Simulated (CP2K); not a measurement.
# CH3F3Si (methyltrifluorosilane): HF/3-21G

Aim: the vertical ionisation energy of CH3F3Si (methyltrifluorosilane) at HF/3-21G, from 2 runs. 

Program for the calculation: CP2K 2026.2.

4 further runs of the same task are left out: 1 that didn't finish, 3 set aside as unsound or not needed.

**1. The system as given**

CH3F3Si has 8 atoms, charge 0, and is taken as a singlet. As SMILES, `C[Si](F)(F)F`. The coordinates come from a PBE0-D4/def2-TZVP relaxation.

Bond lengths: C1–Si2 1.828 Å, Si2–F3 1.579 Å, Si2–F4 1.579 Å, Si2–F5 1.579 Å, C1–H6 1.092 Å, C1–H7 1.092 Å, C1–H8 1.092 Å. Some angles: C1–Si2–F3 111.8°, C1–Si2–F4 111.8°, C1–Si2–F5 111.8°, F3–Si2–F4 107.1°, F3–Si2–F5 107.1°, F4–Si2–F5 107.1°, Si2–C1–H6 110.5°, Si2–C1–H7 110.5°, Si2–C1–H8 110.5°, H6–C1–H7 108.4°.

**2. A single-point energy at HF/3-21G**

File run.inp:

```
&global
   project_name run
   run_type ENERGY
   print_level MEDIUM
&end
&force_eval
   method QUICKSTEP
   &dft
      basis_set_file_name ./3_21g.basis
      potential_file_name POTENTIAL
      &qs
         method GAPW
         eps_default 1.0E-10
      &end
      &mgrid
         cutoff 280
         rel_cutoff 50
         ngrids 4
      &end
      &poisson
         periodic NONE
         poisson_solver MULTIPOLE
      &end
      &scf
         scf_guess ATOMIC
         eps_scf 1.0E-06
         max_scf 30
         &ot
            minimizer CG
            preconditioner FULL_SINGLE_INVERSE
         &end
         &outer_scf
            eps_scf 1.0E-06
            max_scf 10
         &end
      &end
      &xc
         &xc_functional NONE
         &end
         &hf
            fraction 1
            &screening
               eps_schwarz 1.0E-10
            &end
            &memory
               max_memory 1050
            &end
         &end
      &end
      &print
         &moments
            periodic F
            reference COM
            max_moment 1
         &end
         &mo_cubes
            nlumo 3
            nhomo -1
            write_cube F
         &end
         &lowdin ON
         &end
         &hirshfeld OFF
         &end
      &end
   &end
   &subsys
      &cell
         abc 10.6 9.9 10.5
         periodic NONE
      &end
      &coord
         C     -0.805300    -0.182700     0.524000
         Si     0.702800     0.141500    -0.456400
         F      1.973400    -0.547200     0.179200
         F      0.569400    -0.403000    -1.932400
         F      1.014000     1.686000    -0.557800
         H     -1.002200    -1.255200     0.579500
         H     -0.690300     0.199900     1.540100
         H     -1.669800     0.303700     0.067900
      &end
      &topology
         &center_coordinates
         &end
      &end
      &kind C
         basis_set 3-21G
         potential ALL
         lebedev_grid 194
         radial_grid 100
      &end
      &kind Si
         basis_set 3-21G
         potential ALL
         lebedev_grid 194
         radial_grid 100
      &end
      &kind F
         basis_set 3-21G
         potential ALL
         lebedev_grid 194
         radial_grid 100
      &end
      &kind H
         basis_set 3-21G
         potential ALL
         lebedev_grid 194
         radial_grid 100
      &end
   &end
&end
```

Command:

```
$ OMP_NUM_THREADS=1 cp2k.psmp run.inp > run.out
```

Log (excerpt; [...] marks lines left out):

```text
CP2K| version string:                                       CP2K version 2026.2
[...]
 GLOBAL| Method name                                                        CP2K
[...]
 GLOBAL| Run type                                                         ENERGY
[...]
 DFT| Spin restricted Kohn-Sham (RKS) calculation                            RKS
 DFT| Multiplicity                                                             1
[...]
 DFT| Charge                                                                   0
[...]
 QS| Method:                                                                GAPW
[...]
 QS| Density cutoff [a.u.]:                                                140.0
[...]
 QS| Relative density cutoff [a.u.]:                                        25.0
[...]
                             - Atoms:                                          8
[...]
                             - Spherical basis functions:                     55
[...]
 Number of electrons:                                                         50
[...]
     1 OT CG       0.80E-01    1.1     0.83226597      -607.0267303191 -6.07E+02
[...]
    28 OT CG       0.92E-02    0.3     0.00000084      -623.7389706682 -4.32E-12
  *** SCF run converged in    28 steps ***
[...]
  Overlap energy of the core charge distribution:               0.00000269013624
  Self energy of the core charge distribution:               -472.69474479478146
  Core Hamiltonian energy:                                   -178.45865608402414
  Hartree energy:                                             117.47333655503525
  Exchange-correlation energy:                                  0.00000000000000
  Hartree-Fock Exchange energy:                               -57.06795645362153
[...]
                     Mulliken Population Analysis
 #  Atom  Element  Kind  Atomic population                           Net charge
       1     C        1          7.223693                             -1.223693
       2     Si       2         12.006803                              1.993197
       3     F        3          9.522352                             -0.522352
       4     F        3          9.522284                             -0.522284
       5     F        3          9.522171                             -0.522171
       6     H        4          0.734366                              0.265634
       7     H        4          0.734210                              0.265790
       8     H        4          0.734121                              0.265879
 # Total charge                             50.000000                  0.000000
[...]
  Dipole moment [Debye]
    X= -0.2490204E+01 Y= -0.5346103E+00 Z=  0.1618912E+01  Total=      3.0179134
[...]
 HOMO - LUMO gap [eV] :   19.964718
 ENERGY| Total FORCE_EVAL ( QS ) energy [hartree]           -623.738970668241109
[...]
```

Wall time 44 s (1 thread of Arm Neoverse V1, shared host); peak memory 0.53 GiB.

**3. The doublet cation at the same level**

File molecule.xyz:

```xyz
8

C     -0.805300    -0.182700     0.524000
Si     0.702800     0.141500    -0.456400
F      1.973400    -0.547200     0.179200
F      0.569400    -0.403000    -1.932400
F      1.014000     1.686000    -0.557800
H     -1.002200    -1.255200     0.579500
H     -0.690300     0.199900     1.540100
H     -1.669800     0.303700     0.067900
```

File calc.inp:

```
&GLOBAL
    PROJECT_NAME calc
    RUN_TYPE ENERGY
    PRINT_LEVEL MEDIUM
&END
&FORCE_EVAL
    METHOD QS
    &DFT
        BASIS_SET_FILE_NAME ./3_21g.basis
        POTENTIAL_FILE_NAME POTENTIAL
        CHARGE 1
        MULTIPLICITY 2
        UKS T
        &QS
            METHOD GAPW
            EPS_DEFAULT 1.0E-10
        &END
        &MGRID
            CUTOFF 280
            REL_CUTOFF 50
            NGRIDS 4
        &END
        &POISSON
            PERIODIC NONE
            POISSON_SOLVER MULTIPOLE
        &END
        &SCF
            SCF_GUESS ATOMIC
            EPS_SCF 1.0E-06
            MAX_SCF 50
            &OT
                MINIMIZER DIIS
                PRECONDITIONER FULL_ALL
            &END
            &OUTER_SCF
                EPS_SCF 1.0E-06
                MAX_SCF 10
            &END
        &END
        &XC
            &XC_FUNCTIONAL NONE
            &END
            &HF
                FRACTION 1
                &SCREENING
                    EPS_SCHWARZ 1.0E-10
                &END
                &MEMORY
                    MAX_MEMORY 1050
                &END
            &END
        &END
        &PRINT
            &MOMENTS
                PERIODIC F
                REFERENCE COM
                MAX_MOMENT 1
            &END
            &MO_CUBES
                NLUMO 5
                NHOMO -1
                WRITE_CUBE F
            &END
            &LOWDIN ON
            &END
            &HIRSHFELD OFF
            &END
        &END
    &END
    &SUBSYS
        &CELL
            ABC 10.6 9.9 10.5
            PERIODIC NONE
        &END
        &TOPOLOGY
            COORD_FILE_NAME molecule.xyz
            COORD_FILE_FORMAT XYZ
            &CENTER_COORDINATES
            &END
        &END
        &KIND C
            BASIS_SET 3-21G
            POTENTIAL ALL
            LEBEDEV_GRID 194
            RADIAL_GRID 100
        &END
        &KIND Si
            BASIS_SET 3-21G
            POTENTIAL ALL
            LEBEDEV_GRID 194
            RADIAL_GRID 100
        &END
        &KIND F
            BASIS_SET 3-21G
            POTENTIAL ALL
            LEBEDEV_GRID 194
            RADIAL_GRID 100
        &END
        &KIND H
            BASIS_SET 3-21G
            POTENTIAL ALL
            LEBEDEV_GRID 194
            RADIAL_GRID 100
        &END
    &END
&END
```

Command:

```
$ OMP_NUM_THREADS=1 cp2k.psmp calc.inp > calc.out
```

Log (excerpt; [...] marks lines left out):

```text
CP2K| version string:                                       CP2K version 2026.2
[...]
 GLOBAL| Method name                                                        CP2K
[...]
 GLOBAL| Run type                                                         ENERGY
[...]
 DFT| Spin unrestricted (spin-polarized) Kohn-Sham calculation               UKS
 DFT| Multiplicity                                                             2
[...]
 DFT| Charge                                                                   1
[...]
 QS| Method:                                                                GAPW
[...]
 QS| Density cutoff [a.u.]:                                                140.0
[...]
 QS| Relative density cutoff [a.u.]:                                        25.0
[...]
                             - Atoms:                                          8
[...]
                             - Spherical basis functions:                     55
[...]
 Number of electrons:                                                         25
[...]
     1 OT DIIS     0.15E+00    1.2     0.21606675      -599.2852226851 -5.99E+02
[...]
    39 OT DIIS     0.15E+00    0.5     0.00000090      -623.2567603339 -5.54E-09
  *** SCF run converged in    39 steps ***
[...]
  Overlap energy of the core charge distribution:               0.00000269013624
  Self energy of the core charge distribution:               -472.69474479478146
  Core Hamiltonian energy:                                   -179.07454914359977
  Hartree energy:                                             118.18857846268723
  Exchange-correlation energy:                                  0.00000000000000
  Hartree-Fock Exchange energy:                               -56.63428208414540
[...]
  Dipole moment [Debye]
    X= -0.7174408E+01 Y= -0.1541876E+01 Z=  0.4663520E+01  Total=      8.6947065
[...]
 HOMO - LUMO gap [eV] :   11.133462
 ENERGY| Total FORCE_EVAL ( QS ) energy [hartree]           -623.256760333869352
[...]
```

Wall time 45 s (1 thread of Arm Neoverse V1, shared host); peak memory 0.56 GiB.

**4. Outcome**

At HF/3-21G:

| quantity | value |
| --- | --- |
| singlet CH3F3Si: total energy | -623.73897 Eh |
| singlet CH3F3Si: dipole moment | 3.02 D |
| singlet CH3F3Si: HOMO energy | -14.26 eV |
| singlet CH3F3Si: LUMO energy | 5.70 eV |
| singlet CH3F3Si: HOMO–LUMO gap | 19.96 eV |
| doublet cation: total energy | -623.25676 Eh |
| doublet cation: HOMO energy (highest over α and β) | -23.16 eV |
| doublet cation: LUMO energy (lowest over α and β) | -12.03 eV |
| doublet cation: ⟨S²⟩ | 0.758 |
| vertical ionisation energy (to the doublet cation) | 13.122 eV |

In words: Removing an electron at fixed nuclei costs 13.12 eV (303 kcal/mol). −ε(HOMO) before ionisation, 14.26 eV, is 1.14 eV above this ionisation energy.
